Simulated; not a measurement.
# An O vacancy in anatase TiO2, 107 atoms, charge +2

Wanted: path and barrier of the jump (PBEsol and HSE06).

Program: an electronic-structure code, PAW, plane waves. These are calculated values, not measurements.

### Step 1. The starting cell

107 atoms (36 Ti, 71 O); a = 11.311 Å, b = 11.311 Å, c = 9.548 Å, α = 90.00°, β = 90.00°, γ = 90.00°. All atoms were shaken off their sites by about 0.02 Å along each axis. Defect site 1: (0.333, 0.500, 0.458).

Steps to follow: (2) PBEsol relaxation at the single k point (¼, ¼, ¼), on 1 × NVIDIA GB300 Max-Q with 8 threads of Arm Neoverse-V2; (3) HSE06 single point at the single k point (¼, ¼, ¼), on 1 × NVIDIA GB300 Max-Q with 8 threads of Arm Neoverse-V2; (4) PBEsol band at the single k point (¼, ¼, ¼), on 1 × NVIDIA GB300 Max-Q with 8 threads of Arm Neoverse-V2; (5) HSE06 single point at the single k point (¼, ¼, ¼), on 1 × NVIDIA GB300 Max-Q with 8 threads of Arm Neoverse-V2.

### Step 2. PBEsol relaxation in the fixed cell

File in.yaml:

```yaml
crystal:
  lattice:
    - [11.311282, 0.000005, -0.000027]
    - [0.000005, 11.311282, -0.000027]
    - [-0.000023, -0.000023, 9.548388]
  atoms:
    - { symbol: Ti, position: [0.999306, 0.001824, 0.997100] }
    - { symbol: Ti, position: [0.997699, 0.334975, 0.997842] }
    - { symbol: Ti, position: [0.998360, 0.666363, 0.998334] }
    - { symbol: Ti, position: [0.331094, 0.002028, 0.003756] }
    - { symbol: Ti, position: [0.332271, 0.331742, 0.000191] }
    - { symbol: Ti, position: [0.331991, 0.664627, 0.999477] }
    - { symbol: Ti, position: [0.667571, 0.000233, 0.002839] }
    - { symbol: Ti, position: [0.664551, 0.332908, 0.995549] }
    - { symbol: Ti, position: [0.667585, 0.665487, 0.002004] }
    - { symbol: Ti, position: [0.998423, 0.166763, 0.253424] }
    - { symbol: Ti, position: [0.002933, 0.499893, 0.251655] }
    - { symbol: Ti, position: [0.997803, 0.832319, 0.247209] }
    - { symbol: Ti, position: [0.334300, 0.163210, 0.247803] }
    - { symbol: Ti, position: [0.330115, 0.497323, 0.250825] }
    - { symbol: Ti, position: [0.331705, 0.833420, 0.249453] }
    - { symbol: Ti, position: [0.664343, 0.168872, 0.249871] }
    - { symbol: Ti, position: [0.669560, 0.498023, 0.248204] }
    - { symbol: Ti, position: [0.670604, 0.837632, 0.249704] }
    - { symbol: Ti, position: [0.165130, 0.997833, 0.750720] }
    - { symbol: Ti, position: [0.169414, 0.334738, 0.752034] }
    - { symbol: Ti, position: [0.166659, 0.667774, 0.751596] }
    - { symbol: Ti, position: [0.498208, 0.997820, 0.749402] }
    - { symbol: Ti, position: [0.502421, 0.334791, 0.750033] }
    - { symbol: Ti, position: [0.503089, 0.662755, 0.753359] }
    - { symbol: Ti, position: [0.831709, 0.002163, 0.754037] }
    - { symbol: Ti, position: [0.833348, 0.334084, 0.746789] }
    - { symbol: Ti, position: [0.831213, 0.669781, 0.748544] }
    - { symbol: Ti, position: [0.168633, 0.164921, 0.500659] }
    - { symbol: Ti, position: [0.165321, 0.498224, 0.500215] }
    - { symbol: Ti, position: [0.163569, 0.833326, 0.501355] }
    - { symbol: Ti, position: [0.499077, 0.168774, 0.500234] }
    - { symbol: Ti, position: [0.501152, 0.499232, 0.497712] }
    - { symbol: Ti, position: [0.497694, 0.830011, 0.498413] }
    - { symbol: Ti, position: [0.833469, 0.167258, 0.499842] }
    - { symbol: Ti, position: [0.832957, 0.500557, 0.498466] }
    - { symbol: Ti, position: [0.832155, 0.834039, 0.500426] }
    - { symbol: O, position: [0.998746, 0.998095, 0.207997] }
    - { symbol: O, position: [0.000303, 0.336096, 0.207770] }
    - { symbol: O, position: [0.997801, 0.665831, 0.205428] }
    - { symbol: O, position: [0.332570, 0.000103, 0.206504] }
    - { symbol: O, position: [0.331982, 0.334055, 0.204996] }
    - { symbol: O, position: [0.335917, 0.664720, 0.207572] }
    - { symbol: O, position: [0.665879, 0.999891, 0.208232] }
    - { symbol: O, position: [0.666786, 0.337733, 0.206758] }
    - { symbol: O, position: [0.666024, 0.668280, 0.200773] }
    - { symbol: O, position: [0.001070, 0.168557, 0.457298] }
    - { symbol: O, position: [0.995997, 0.497726, 0.458192] }
    - { symbol: O, position: [0.000231, 0.829532, 0.458126] }
    - { symbol: O, position: [0.333591, 0.164821, 0.458136] }
    - { symbol: O, position: [0.332589, 0.833756, 0.458598] }
    - { symbol: O, position: [0.663025, 0.166810, 0.455799] }
    - { symbol: O, position: [0.669443, 0.501784, 0.456862] }
    - { symbol: O, position: [0.669107, 0.836048, 0.452622] }
    - { symbol: O, position: [0.999525, 0.167711, 0.043527] }
    - { symbol: O, position: [0.003263, 0.500932, 0.039923] }
    - { symbol: O, position: [0.001387, 0.834145, 0.043869] }
    - { symbol: O, position: [0.332880, 0.166736, 0.043436] }
    - { symbol: O, position: [0.331091, 0.500066, 0.039968] }
    - { symbol: O, position: [0.332049, 0.830701, 0.044041] }
    - { symbol: O, position: [0.664876, 0.164954, 0.040711] }
    - { symbol: O, position: [0.662907, 0.502215, 0.041902] }
    - { symbol: O, position: [0.669149, 0.835992, 0.044786] }
    - { symbol: O, position: [0.001842, 0.998387, 0.795945] }
    - { symbol: O, position: [0.000081, 0.332348, 0.790427] }
    - { symbol: O, position: [0.998608, 0.667945, 0.792165] }
    - { symbol: O, position: [0.335532, 0.998077, 0.792769] }
    - { symbol: O, position: [0.330667, 0.337704, 0.793396] }
    - { symbol: O, position: [0.333239, 0.669959, 0.794422] }
    - { symbol: O, position: [0.670248, 0.999359, 0.792384] }
    - { symbol: O, position: [0.668526, 0.332688, 0.790542] }
    - { symbol: O, position: [0.668411, 0.666030, 0.793568] }
    - { symbol: O, position: [0.167580, 0.168438, 0.290117] }
    - { symbol: O, position: [0.164659, 0.500631, 0.290960] }
    - { symbol: O, position: [0.166525, 0.833563, 0.292601] }
    - { symbol: O, position: [0.499245, 0.165010, 0.289494] }
    - { symbol: O, position: [0.497645, 0.501674, 0.293530] }
    - { symbol: O, position: [0.497527, 0.830372, 0.292314] }
    - { symbol: O, position: [0.835753, 0.168588, 0.294746] }
    - { symbol: O, position: [0.833664, 0.498643, 0.290285] }
    - { symbol: O, position: [0.833560, 0.832027, 0.288729] }
    - { symbol: O, position: [0.164920, 0.998134, 0.957145] }
    - { symbol: O, position: [0.166499, 0.335117, 0.957827] }
    - { symbol: O, position: [0.171520, 0.665459, 0.960583] }
    - { symbol: O, position: [0.501223, 0.001164, 0.957655] }
    - { symbol: O, position: [0.499915, 0.333497, 0.960836] }
    - { symbol: O, position: [0.497836, 0.665856, 0.958114] }
    - { symbol: O, position: [0.834421, 0.003089, 0.955224] }
    - { symbol: O, position: [0.835508, 0.334065, 0.961718] }
    - { symbol: O, position: [0.833716, 0.662639, 0.955668] }
    - { symbol: O, position: [0.165513, 0.998747, 0.541371] }
    - { symbol: O, position: [0.167411, 0.332221, 0.543407] }
    - { symbol: O, position: [0.167880, 0.666149, 0.544079] }
    - { symbol: O, position: [0.503508, 0.000719, 0.547905] }
    - { symbol: O, position: [0.500584, 0.332633, 0.542334] }
    - { symbol: O, position: [0.499890, 0.666368, 0.541365] }
    - { symbol: O, position: [0.833769, 0.995736, 0.543485] }
    - { symbol: O, position: [0.834418, 0.335015, 0.545544] }
    - { symbol: O, position: [0.833021, 0.668039, 0.542545] }
    - { symbol: O, position: [0.164745, 0.166676, 0.708819] }
    - { symbol: O, position: [0.163513, 0.499338, 0.704764] }
    - { symbol: O, position: [0.169599, 0.832416, 0.707891] }
    - { symbol: O, position: [0.500371, 0.165838, 0.702641] }
    - { symbol: O, position: [0.504180, 0.501261, 0.708266] }
    - { symbol: O, position: [0.499987, 0.834036, 0.705890] }
    - { symbol: O, position: [0.831039, 0.167310, 0.703426] }
    - { symbol: O, position: [0.831776, 0.498010, 0.705972] }
    - { symbol: O, position: [0.831542, 0.831039, 0.705752] }
  symmetry: { detect: false }
kpoints:
  mp_grid: { grid: [1, 1, 1], shift: [0.25, 0.25, 0.25] }
hamiltonian:
  xc: pbesol
total_charge: 2
scf:
  occupations: { method: fermi_dirac, width: 0.01 }
relax:
  f_tol: 0.03
  max_steps: 80
  escape_saddle: false
  adjacent_minimum: "off"
output:
  forces: true
  eigenvalues: true
  populations: true
  charged_corrections: { epsilon: 40 }
```

Started as:

```console
$ dft run in.yaml --threads 8 --pin off --max-ram 118750MiB --runs-dir r --events-out ev --progress --plain --backend cuda --devices 0,
```

The log of this run was not kept. Its report gave:

| item | value |
| --- | --- |
| plane waves | 23803 |
| k points | 1 |
| bands | 535 |
| electrons | 856 |
| SCF iterations of the last step | 8 |
| free energy (eV) | -129051.7117 |
| E at zero smearing (eV) | -129051.7117 |
| Fermi energy (eV) | 8.371 |
| largest force (eV/Å) | 0.009 on atom 35 |
| monopole term (eV) | 0.189 |

Run time: 12 s. Hardware: 1 × NVIDIA GB300 Max-Q with 8 threads of Arm Neoverse-V2, shared host; peak host memory 2.2 GiB.

Step by step:

| accepted step | energy change (eV) | largest force component (eV/Å) | SCF cycles |
| --- | --- | --- | --- |
| 1 | 0.000 | 5.453 | 10 |
| 2 | -3.058 | 1.991 | 7 |
| 3 | -4.032 | 0.359 | 7 |
| 4 | -4.095 | 0.262 | 9 |
| 5 | -4.127 | 0.141 | 9 |
| 6 | -4.137 | 0.038 | 7 |
| 7 | -4.137 | 0.008 | 8 |

Largest shifts, less the median shift:

| atom | shift (Å) | dx | dy | dz |
| --- | --- | --- | --- | --- |
| O76 | 0.602 | -0.462 | -0.020 | 0.384 |
| Ti29 | 0.276 | -0.246 | 0.019 | 0.124 |
| O73 | 0.244 | 0.116 | -0.008 | 0.214 |
| Ti32 | 0.236 | 0.208 | 0.008 | 0.111 |
| Ti14 | 0.232 | -0.074 | 0.030 | -0.217 |
| Ti17 | 0.204 | 0.187 | 0.022 | -0.077 |
| Ti35 | 0.140 | -0.022 | -0.007 | 0.138 |
| O45 | 0.124 | -0.080 | -0.050 | 0.081 |

The shell about the vacant site (Å):

| atom | before (Å) | after (Å) | own shift (Å) |
| --- | --- | --- | --- |
| O76 | 2.431 | 1.836 | 0.595 |
| Ti32 | 1.937 | 2.165 | 0.236 |
| Ti14 | 1.975 | 2.201 | 0.237 |
| Ti29 | 1.944 | 2.206 | 0.270 |
| O73 | 2.484 | 2.261 | 0.239 |
| O92 | 2.778 | 2.675 | 0.115 |
| O91 | 2.792 | 2.675 | 0.126 |
| O95 | 2.780 | 2.744 | 0.055 |

At the single k point (¼, ¼, ¼) the filled levels end at 7.073 eV and the empty ones begin at 9.668 eV, a spacing of 2.60 eV.

### Step 3. HSE06 single point

File in.yaml:

```yaml
crystal:
  lattice:
    - [11.311282, 0.000005, -0.000027]
    - [0.000005, 11.311282, -0.000027]
    - [-0.000023, -0.000023, 9.548388]
  atoms:
    - { symbol: Ti, position: [0.000041, 0.999951, 0.999275] }
    - { symbol: Ti, position: [0.000236, 0.330196, 0.998547] }
    - { symbol: Ti, position: [0.000206, 0.669708, 0.998531] }
    - { symbol: Ti, position: [0.333656, 0.999943, 0.995991] }
    - { symbol: Ti, position: [0.333481, 0.327537, 0.996608] }
    - { symbol: Ti, position: [0.333476, 0.672338, 0.996554] }
    - { symbol: Ti, position: [0.667040, 0.999954, 0.999945] }
    - { symbol: Ti, position: [0.665602, 0.331243, 0.998958] }
    - { symbol: Ti, position: [0.665572, 0.668674, 0.998984] }
    - { symbol: Ti, position: [0.000314, 0.165984, 0.250951] }
    - { symbol: Ti, position: [0.006986, 0.499981, 0.241431] }
    - { symbol: Ti, position: [0.000378, 0.833976, 0.250938] }
    - { symbol: Ti, position: [0.333124, 0.165172, 0.249094] }
    - { symbol: Ti, position: [0.323884, 0.499992, 0.227344] }
    - { symbol: Ti, position: [0.333181, 0.834746, 0.249073] }
    - { symbol: Ti, position: [0.665531, 0.166526, 0.250662] }
    - { symbol: Ti, position: [0.686377, 0.499967, 0.239425] }
    - { symbol: Ti, position: [0.665600, 0.833438, 0.250660] }
    - { symbol: Ti, position: [0.166047, 0.999945, 0.748964] }
    - { symbol: Ti, position: [0.167669, 0.330923, 0.750884] }
    - { symbol: Ti, position: [0.167637, 0.668960, 0.750884] }
    - { symbol: Ti, position: [0.501190, 0.999951, 0.749302] }
    - { symbol: Ti, position: [0.500132, 0.331602, 0.750524] }
    - { symbol: Ti, position: [0.500132, 0.668328, 0.750475] }
    - { symbol: Ti, position: [0.833428, 0.999951, 0.750240] }
    - { symbol: Ti, position: [0.833600, 0.329270, 0.752142] }
    - { symbol: Ti, position: [0.833569, 0.670622, 0.752123] }
    - { symbol: Ti, position: [0.167566, 0.166244, 0.498456] }
    - { symbol: Ti, position: [0.143879, 0.499928, 0.512496] }
    - { symbol: Ti, position: [0.167613, 0.833612, 0.498448] }
    - { symbol: Ti, position: [0.499369, 0.166296, 0.499424] }
    - { symbol: Ti, position: [0.519848, 0.499960, 0.508645] }
    - { symbol: Ti, position: [0.499410, 0.833672, 0.499397] }
    - { symbol: Ti, position: [0.833068, 0.166142, 0.498456] }
    - { symbol: Ti, position: [0.831331, 0.499934, 0.512230] }
    - { symbol: Ti, position: [0.833127, 0.833733, 0.498448] }
    - { symbol: O, position: [0.998572, 0.999962, 0.208328] }
    - { symbol: O, position: [0.007079, 0.334059, 0.207799] }
    - { symbol: O, position: [0.007108, 0.665851, 0.207828] }
    - { symbol: O, position: [0.332960, 0.999957, 0.205301] }
    - { symbol: O, position: [0.327016, 0.331493, 0.201626] }
    - { symbol: O, position: [0.327035, 0.668416, 0.201669] }
    - { symbol: O, position: [0.665965, 0.999954, 0.208621] }
    - { symbol: O, position: [0.659318, 0.336055, 0.208561] }
    - { symbol: O, position: [0.659269, 0.663866, 0.208511] }
    - { symbol: O, position: [0.000404, 0.170873, 0.458010] }
    - { symbol: O, position: [0.993618, 0.499922, 0.460879] }
    - { symbol: O, position: [0.000430, 0.829120, 0.458028] }
    - { symbol: O, position: [0.333476, 0.166005, 0.456165] }
    - { symbol: O, position: [0.333493, 0.833922, 0.456152] }
    - { symbol: O, position: [0.666018, 0.167878, 0.457415] }
    - { symbol: O, position: [0.670717, 0.500000, 0.448170] }
    - { symbol: O, position: [0.666031, 0.832039, 0.457397] }
    - { symbol: O, position: [0.999216, 0.166473, 0.042778] }
    - { symbol: O, position: [0.005442, 0.499964, 0.043032] }
    - { symbol: O, position: [0.999210, 0.833450, 0.042791] }
    - { symbol: O, position: [0.335536, 0.164982, 0.039123] }
    - { symbol: O, position: [0.333584, 0.499977, 0.033382] }
    - { symbol: O, position: [0.335534, 0.834929, 0.039128] }
    - { symbol: O, position: [0.668707, 0.166959, 0.043475] }
    - { symbol: O, position: [0.671309, 0.499959, 0.039650] }
    - { symbol: O, position: [0.668748, 0.832983, 0.043455] }
    - { symbol: O, position: [0.999990, 0.999887, 0.792241] }
    - { symbol: O, position: [0.999711, 0.332350, 0.791670] }
    - { symbol: O, position: [0.999705, 0.667523, 0.791689] }
    - { symbol: O, position: [0.333212, 0.999932, 0.790132] }
    - { symbol: O, position: [0.333518, 0.332268, 0.790272] }
    - { symbol: O, position: [0.333515, 0.667552, 0.790269] }
    - { symbol: O, position: [0.667306, 0.999913, 0.792123] }
    - { symbol: O, position: [0.666931, 0.331931, 0.792889] }
    - { symbol: O, position: [0.666921, 0.667889, 0.792851] }
    - { symbol: O, position: [0.166620, 0.164097, 0.292165] }
    - { symbol: O, position: [0.175183, 0.499960, 0.312678] }
    - { symbol: O, position: [0.166634, 0.835774, 0.292140] }
    - { symbol: O, position: [0.499287, 0.167521, 0.291424] }
    - { symbol: O, position: [0.457057, 0.499939, 0.333086] }
    - { symbol: O, position: [0.499309, 0.832366, 0.291428] }
    - { symbol: O, position: [0.833098, 0.169945, 0.292041] }
    - { symbol: O, position: [0.840259, 0.499943, 0.283638] }
    - { symbol: O, position: [0.833123, 0.829881, 0.292051] }
    - { symbol: O, position: [0.166471, 0.999991, 0.956194] }
    - { symbol: O, position: [0.166876, 0.330530, 0.955945] }
    - { symbol: O, position: [0.166869, 0.669450, 0.955931] }
    - { symbol: O, position: [0.501121, 0.999990, 0.956087] }
    - { symbol: O, position: [0.500252, 0.332800, 0.957859] }
    - { symbol: O, position: [0.500252, 0.667188, 0.957848] }
    - { symbol: O, position: [0.833482, 0.000007, 0.956959] }
    - { symbol: O, position: [0.834087, 0.333546, 0.958892] }
    - { symbol: O, position: [0.834079, 0.666395, 0.958901] }
    - { symbol: O, position: [0.166883, 0.999953, 0.540509] }
    - { symbol: O, position: [0.177295, 0.337002, 0.541395] }
    - { symbol: O, position: [0.177208, 0.662898, 0.541364] }
    - { symbol: O, position: [0.499881, 0.999947, 0.540934] }
    - { symbol: O, position: [0.495799, 0.334990, 0.543749] }
    - { symbol: O, position: [0.495742, 0.664913, 0.543791] }
    - { symbol: O, position: [0.834059, 0.999951, 0.540560] }
    - { symbol: O, position: [0.830755, 0.333590, 0.543401] }
    - { symbol: O, position: [0.830844, 0.666305, 0.543402] }
    - { symbol: O, position: [0.164379, 0.166840, 0.705354] }
    - { symbol: O, position: [0.160650, 0.499944, 0.712563] }
    - { symbol: O, position: [0.164448, 0.833029, 0.705348] }
    - { symbol: O, position: [0.501088, 0.166438, 0.706604] }
    - { symbol: O, position: [0.501881, 0.499924, 0.711497] }
    - { symbol: O, position: [0.501093, 0.833464, 0.706635] }
    - { symbol: O, position: [0.833635, 0.166100, 0.707262] }
    - { symbol: O, position: [0.831995, 0.499942, 0.708719] }
    - { symbol: O, position: [0.833636, 0.833779, 0.707250] }
  symmetry: { detect: false }
kpoints:
  mp_grid: { grid: [1, 1, 1], shift: [0.25, 0.25, 0.25] }
hamiltonian:
  xc: hse06
total_charge: 2
scf:
  occupations: { method: fermi_dirac, width: 0.01 }
output:
  forces: true
  eigenvalues: true
  populations: true
  charged_corrections: { epsilon: 40 }
  eigenstates: { kpoints: [[0.25, 0.25, 0.25]], e_range: [-6.0, 6.0], localisation: true }
```

Started as:

```console
$ dft run in.yaml --threads 8 --pin off --max-ram 118750MiB --runs-dir r --events-out ev --progress --plain --backend cuda --devices 0,
```

The log of this run was not kept. Its report gave:

| item | value |
| --- | --- |
| plane waves | 23803 |
| k points | 1 |
| bands | 535 |
| electrons | 856 |
| SCF iterations | 26 |
| outer exchange loops | 3 |
| free energy (eV) | -130418.6931 |
| E at zero smearing (eV) | -130418.6931 |
| Fermi energy (eV) | 8.279 |
| largest force (eV/Å) | 0.274 on atom 58 |
| monopole term (eV) | 0.189 |

Wall time 65 s (1 × NVIDIA GB300 Max-Q with 8 threads of Arm Neoverse-V2, shared host); peak host memory 5.2 GiB.

At the single k point (¼, ¼, ¼) the filled levels end at 6.209 eV and the empty ones begin at 10.349 eV, a spacing of 4.14 eV.

Frontier states and how far they spread:

| level (eV) | spin | filling | atoms sharing it | main element | its share | largest atom |
| --- | --- | --- | --- | --- | --- | --- |
| -0.19 | both | 2.00 | 52.6 | O | 0.95 | – |
| -0.16 | both | 2.00 | 34.3 | O | 0.96 | – |
| -0.14 | both | 2.00 | 38.5 | O | 0.96 | – |
| -0.13 | both | 2.00 | 38.3 | O | 0.95 | – |
| -0.04 | both | 2.00 | 59.0 | O | 0.95 | – |
| 0.00 | both | 2.00 | 63.9 | O | 0.96 | – |
| 4.14 | both | 0.00 | 53.0 | Ti | 0.79 | – |
| 4.27 | both | 0.00 | 49.1 | Ti | 0.81 | – |

The largest force by HSE06 is 0.27 eV/Å, on O58: the geometry is not this level's minimum.

(Part 1 of 2 ends here.)
